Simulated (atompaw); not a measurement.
# Pseudopotential generation for Ra: PAW (atompaw), PBE

Aim: build the potential from the settings below, then test how well it stands in for the atom: scattering, ghost states and the plane-wave cutoff that it needs.

The numbers are computed with atompaw 4.2.0.5 (PBE, scalar-relativistic, spin-unpolarised reference atom).

### Step 1. The atom and the settings

The settings as typed:

* element: radium (Ra, Z = 88)
* type: PAW
* frozen core: [Xe] 4f14 5d10
* valence charge: 10
* reference configuration: 6s2 6p6 6d0 7s1 7p1
* partial waves: 6s (bound): rc 3.00 bohr; 7s (bound): rc 2.30 bohr; 6p (bound): rc 2.70 bohr; 7p (bound): rc 3.00 bohr; 6d (bound, empty): rc 3.00 bohr; 6d channel at 0.3 Ry: rc 3.00 bohr
* local potential: bessel scheme, radius 2.15 bohr
* core correction: smooth core density matched at 2.05 bohr
* augmentation charge: gaussian compensation charge, radius 2.90 bohr; PAW radius 3.00 bohr; waves and projectors: custom rrkj gramschmidtortho

The outer shells as boxes (Hund's rule for the drawing; the calculation is spin-unpolarised):

```
[Xe] core
4f [↑↓][↑↓][↑↓][↑↓][↑↓][↑↓][↑↓]
5d [↑↓][↑↓][↑↓][↑↓][↑↓]
6s [↑↓]
6p [↑↓][↑↓][↑↓]
6d [  ][  ][  ][  ][  ]
7s [↑ ]
7p [↑ ][  ][  ]
```

### Step 2. Generation

Contents of Ra.input:

```
Ra 88
GGA-PBE scalarrelativistic loggrid 2001 logderivrange -5 5 251
7 7 6 4 0 0
7 0 1
7 1 1
6 2 0
0 0 0
c
c
c
c
c
v
v
c
c
c
c
v
v
c
c
c
v
c
2
3.00 2.90 2.15 2.05
n
n
y
0.3
n
custom rrkj gramschmidtortho gaussian
bessel
3.00
2.30
2.70
3.00
3.00
3.00
PWSCFOUT
UPFDX 0.0125d0 UPFXMIN -7.d0 UPFZMESH 88.d0
END
```

The run is started by

```bash
atompaw < Ra.input > Ra.log
```

Output in the file Ra (summary file):

```text
 Completed calculations for Ra (AE)

 Exchange-correlation type: GGA, Perdew-Burke-Ernzerhof

 Radial integration grid is logarithmic 
 r0 =   7.8597703E-05 h =   6.9165979E-03   n =      2001 rmax =   8.0000000E+01

 Scalar relativistic calculation

 AEatom converged in  36 iterations
   nz     =  88.00
   delta  =       3.290879580768E-14

 All Electron Orbital energies:         
  n  l      occupancy      energy
  1  0      2.0000000E+00 -7.6619062E+03
  2  0      2.0000000E+00 -1.4081489E+03
  3  0      2.0000000E+00 -3.4937465E+02
  4  0      2.0000000E+00 -8.5796002E+01
  5  0      2.0000000E+00 -1.7923466E+01
  6  0      2.0000000E+00 -2.6721015E+00
  7  0      1.0000000E+00 -2.9544080E-01
  2  1      6.0000000E+00 -1.1858748E+03
  3  1      6.0000000E+00 -2.8696325E+02
  4  1      6.0000000E+00 -6.5385724E+01
  5  1      6.0000000E+00 -1.1835092E+01
  6  1      6.0000000E+00 -1.3171325E+00
  7  1      1.0000000E+00 -1.1853748E-01
  3  2      1.0000000E+01 -2.2925206E+02
  4  2      1.0000000E+01 -4.3637460E+01
  5  2      1.0000000E+01 -5.1891290E+00
  6  2      0.0000000E+00 -1.6181543E-01
  4  3      1.4000000E+01 -2.0132274E+01

 Total energy
   Total                    :   -49948.45292615582002

 ---
 Completed calculations for Ra (SC)

 Exchange-correlation type: GGA, Perdew-Burke-Ernzerhof

 Radial integration grid is logarithmic 
 r0 =   7.8597703E-05 h =   6.9165979E-03   n =      2001 rmax =   8.0000000E+01

 Scalar relativistic calculation

 SCatom converged in   4 iterations
   nz     =  88.00
   delta  =       2.576639204303E-15

 Valence Electron Orbital energies:         
  n  l      occupancy      energy
   6  0      2.0000000E+00 -2.6721015E+00
   7  0      1.0000000E+00 -2.9544080E-01
   6  1      6.0000000E+00 -1.3171325E+00
   7  1      1.0000000E+00 -1.1853748E-01
   6  2      0.0000000E+00 -1.6181543E-01

 Total energy
   Total                    :   -49948.45292614225036
   Valence                  :     -910.61301149073813

 PAW parameters: 
       lmax =            2
         rc =    3.0148020275862750     
        irc =         1527
   rc_shape =    2.9123207120579608     
    rc_vloc =    2.1630671760539535     
    rc_core =    2.0608308276290490     
   Vloc: truncated form - Vps(r)=A.sin(qr)/r for r<rc
   Projector type: RRKJ pseudization + Gram-Schmidt ortho.
   Gaussian compensation charge shape with gausstol =   1.0000E-04

 Number of basis functions     6
 No.   n  nodes  l      Energy         Cp coeff         Occ
  1    6    5    0   -0.2672102E+01  0.1000000E+01  0.2000000E+01
  2    7    6    0   -0.2954408E+00 -0.1198429E+00  0.1000000E+01
  3    6    4    1   -0.1317132E+01  0.1000000E+01  0.6000000E+01
  4    7    5    1   -0.1185375E+00 -0.1980649E+00  0.1000000E+01
  5    6    3    2   -0.1618154E+00  0.1000000E+01  0.0000000E+00
  6  999    4    2    0.3000000E+00  0.1329382E-01  0.0000000E+00

 Eigenvalues of overlap operator (in the basis of projectors):
    1        1.54708989E-01
    2        3.10663074E-01
    3        3.62030512E-01
    4        1.20341010E+00
    5        4.59470212E+00
    6        7.70942132E+00

 Orbital leakage outside PAW augmentation regions
   orb  is_core?  %out_of_sphere
   1 0    T           0.00
   2 0    T           0.00
   3 0    T           0.00
   4 0    T           0.00
   5 0    T           0.00
   6 0    F           1.87
   7 0    F          87.61
   2 1    T           0.00
   3 1    T           0.00
   4 1    T           0.00
   5 1    T           0.00
   6 1    F          10.14
   7 1    F          96.44
   3 2    T           0.00
   4 2    T           0.00
   5 2    T           0.01
   6 2    F          67.00
   4 3    T           0.00

 Summary of PAW energies
   Total valence energy     :   -910.61846526841850
   Smooth energy            :     45.52568069971920
   One center               :   -956.14414596813776
   Smooth kinetic           :     14.71782723451032
   Vloc energy              :     14.96541828504502
   Smooth exch-corr         :    -12.18633451694848
   One-center xc            :   -860.24740108242838

  Detected negative values for pseudo core + nhat
    which may cause trouble 
  Please try reducing rc_core and or adjusting compensation charge shape
```

Run time: 13 s. Hardware: 1 thread of Intel Xeon Platinum 8375C at 2.90GHz, shared host.

Partial waves on a coarse radial grid (AE all-electron, PS pseudo):

```
r (bohr)    7s AE    7s PS    7p AE    7p PS
   0.115   0.0800  -0.0780  -0.0525   0.0059
   0.231  -0.0935  -0.1533   0.0535   0.0232
   0.346  -0.0526  -0.2217   0.0541   0.0503
   0.462   0.0997  -0.2816  -0.0356   0.0855
   0.577   0.1630  -0.3298  -0.1000   0.1255
   0.692   0.1227  -0.3653  -0.1091   0.1675
   0.808   0.0254  -0.3872  -0.0748   0.2088
   0.923  -0.0811  -0.3951  -0.0190   0.2456
   1.038  -0.1697  -0.3895   0.0413   0.2759
   1.154  -0.2290  -0.3710   0.0960   0.2977
   1.269  -0.2563  -0.3413   0.1389   0.3095
   1.385  -0.2555  -0.3014   0.1688   0.3111
   1.500  -0.2320  -0.2537   0.1854   0.3026
   1.615  -0.1916  -0.1997   0.1904   0.2850
   1.731  -0.1390  -0.1406   0.1852   0.2594
   1.846  -0.0796  -0.0789   0.1717   0.2281
   1.962  -0.0161  -0.0152   0.1515   0.1923
   2.077   0.0475   0.0479   0.1265   0.1543
   2.192   0.1096   0.1097   0.0979   0.1155
   2.308   0.1692   0.1692   0.0665   0.0765
   2.423   0.2243   0.2243   0.0341   0.0390
   2.538   0.2747   0.2747   0.0009   0.0028
   2.654   0.3205   0.3205  -0.0326  -0.0321
   2.769   0.3607   0.3607  -0.0653  -0.0652
   2.885   0.3963   0.3963  -0.0974  -0.0974
   3.000   0.4266   0.4266  -0.1282  -0.1282
```

### Step 3. Scattering by logarithmic derivatives

Taken from the files of the generation run. The phase is arctan(r·u′/u) with u = r·R, unwrapped, with energies in Ry. A pole is an energy at which the radial function vanishes at the test radius. The pseudo phase is shifted by a multiple of π to meet the all-electron one at the reference energy. Levels narrower than the energy grid can be missing from the poles. The last column is the largest difference on the grid between −1 and +1 Ry.

| channel | radius (bohr) | reference (Ry) | poles AE | poles PS | window around the reference with phases within 0.05 rad (Ry) | largest difference near zero (rad) |
| --- | --- | --- | --- | --- | --- | --- |
| s | 3.02 | -0.30 | -2.52, 3.30 | -2.52, 2.67 | below 2.6 | 0.027 |
| p | 3.02 | -0.12 | -0.87 | -0.87 | the whole range | 0.002 |
| d | 3.02 | -0.16 | 1.33 | 1.33 | below 3.2 | 0.000 |

Phases (rad) along the scan:

```csv
E (Ry),s AE,s PS,p AE,p PS
-5.00,1.395,1.395,1.403,1.403
-4.52,1.379,1.379,1.391,1.391
-4.04,1.356,1.356,1.375,1.375
-3.56,1.315,1.314,1.354,1.354
-3.08,1.173,1.172,1.323,1.323
-2.60,-1.488,-1.488,1.270,1.270
-2.12,-1.721,-1.721,1.143,1.143
-1.64,-1.792,-1.793,0.367,0.367
-1.16,-1.861,-1.862,-1.405,-1.405
-0.68,-1.962,-1.963,-1.628,-1.628
-0.20,-2.167,-2.167,-1.724,-1.723
0.28,-2.754,-2.761,-1.807,-1.807
0.76,-3.867,-3.893,-1.923,-1.922
1.24,-4.344,-4.369,-2.156,-2.151
1.72,-4.518,-4.545,-2.867,-2.837
2.20,-4.606,-4.641,-3.975,-3.942
2.68,-4.662,-4.714,-4.370,-4.351
3.16,-4.702,-4.798,-4.519,-4.505
3.64,-4.736,-5.005,-4.597,-4.585
4.12,-4.767,-7.192,-4.646,-4.634
4.60,-4.799,-7.694,-4.683,-4.670
```

### Step 4. Plane-wave convergence, by spherical Bessel functions

This step uses the generator's waves and projectors in a separate script. Basis: spherical Bessel functions vanishing at 20 bohr, q² up to the cutoff; potential fixed at the reference.

All-electron valence levels (Ry): 6s -2.6721, 7s -0.2954, 6p -1.3171, 7p -0.1185, 6d -0.1618. The lowest levels of each channel (Ry) by cutoff; the last column sums, over occupied levels, occupation times the distance from the level at 400 Ry. A positive value at high cutoff is not a bound level.

```
cutoff (Ry)     s #1     s #2     p #1     p #2     d #1    f #1  Σ f·Δε (mRy)
          8  -2.6718  -0.2950  -1.3129  -0.1146  -0.1603  0.0568          30.2
         10  -2.6719  -0.2953  -1.3163  -0.1168  -0.1616  0.0568           7.3
         12  -2.6721  -0.2953  -1.3170  -0.1180  -0.1618  0.0568           1.8
         15  -2.6721  -0.2954  -1.3170  -0.1184  -0.1618  0.0568           1.0
         18  -2.6721  -0.2954  -1.3171  -0.1184  -0.1618  0.0568           0.5
         21  -2.6721  -0.2954  -1.3171  -0.1184  -0.1618  0.0568           0.2
         25  -2.6721  -0.2954  -1.3171  -0.1185  -0.1618  0.0568           0.1
        400  -2.6721  -0.2954  -1.3172  -0.1185  -0.1618  0.0568           0.0
```

The sum stays within 10 mRy from 10 Ry and within 1 mRy from 18 Ry. The sum leaves out empty levels, which can need more. Ghost test: no level below the all-electron spectrum of its channel (s, p, d, f tested).

### Step 5. Results

```
                                                quantity                                       value
               cutoffs for 10 and 1 mRy, occupied levels                             10 Ry and 18 Ry
                                            bound ghosts                                  none found
largest phase difference near zero energy, channels read                                   0.027 rad
         lowest eigenvalue of the overlap (Bessel basis)                                   0.077 (p)
        share of valence orbitals outside the PAW sphere  6s 2 %, 7s 88 %, 6p 10 %, 7p 96 %, 6d 67 %
                                                UPF file                                 not written
```

What this shows: It counts as soft on the atom at that tolerance, with 10 Ry needed at the looser tolerance. It is free of bound ghosts as far as tested. Near zero energy the phases of the channels with partial waves agree within 0.027 rad. The pseudo core plus compensation charge is negative at some radii, so no UPF file was written. These are tests on the free atom; a crystal test is still owed.
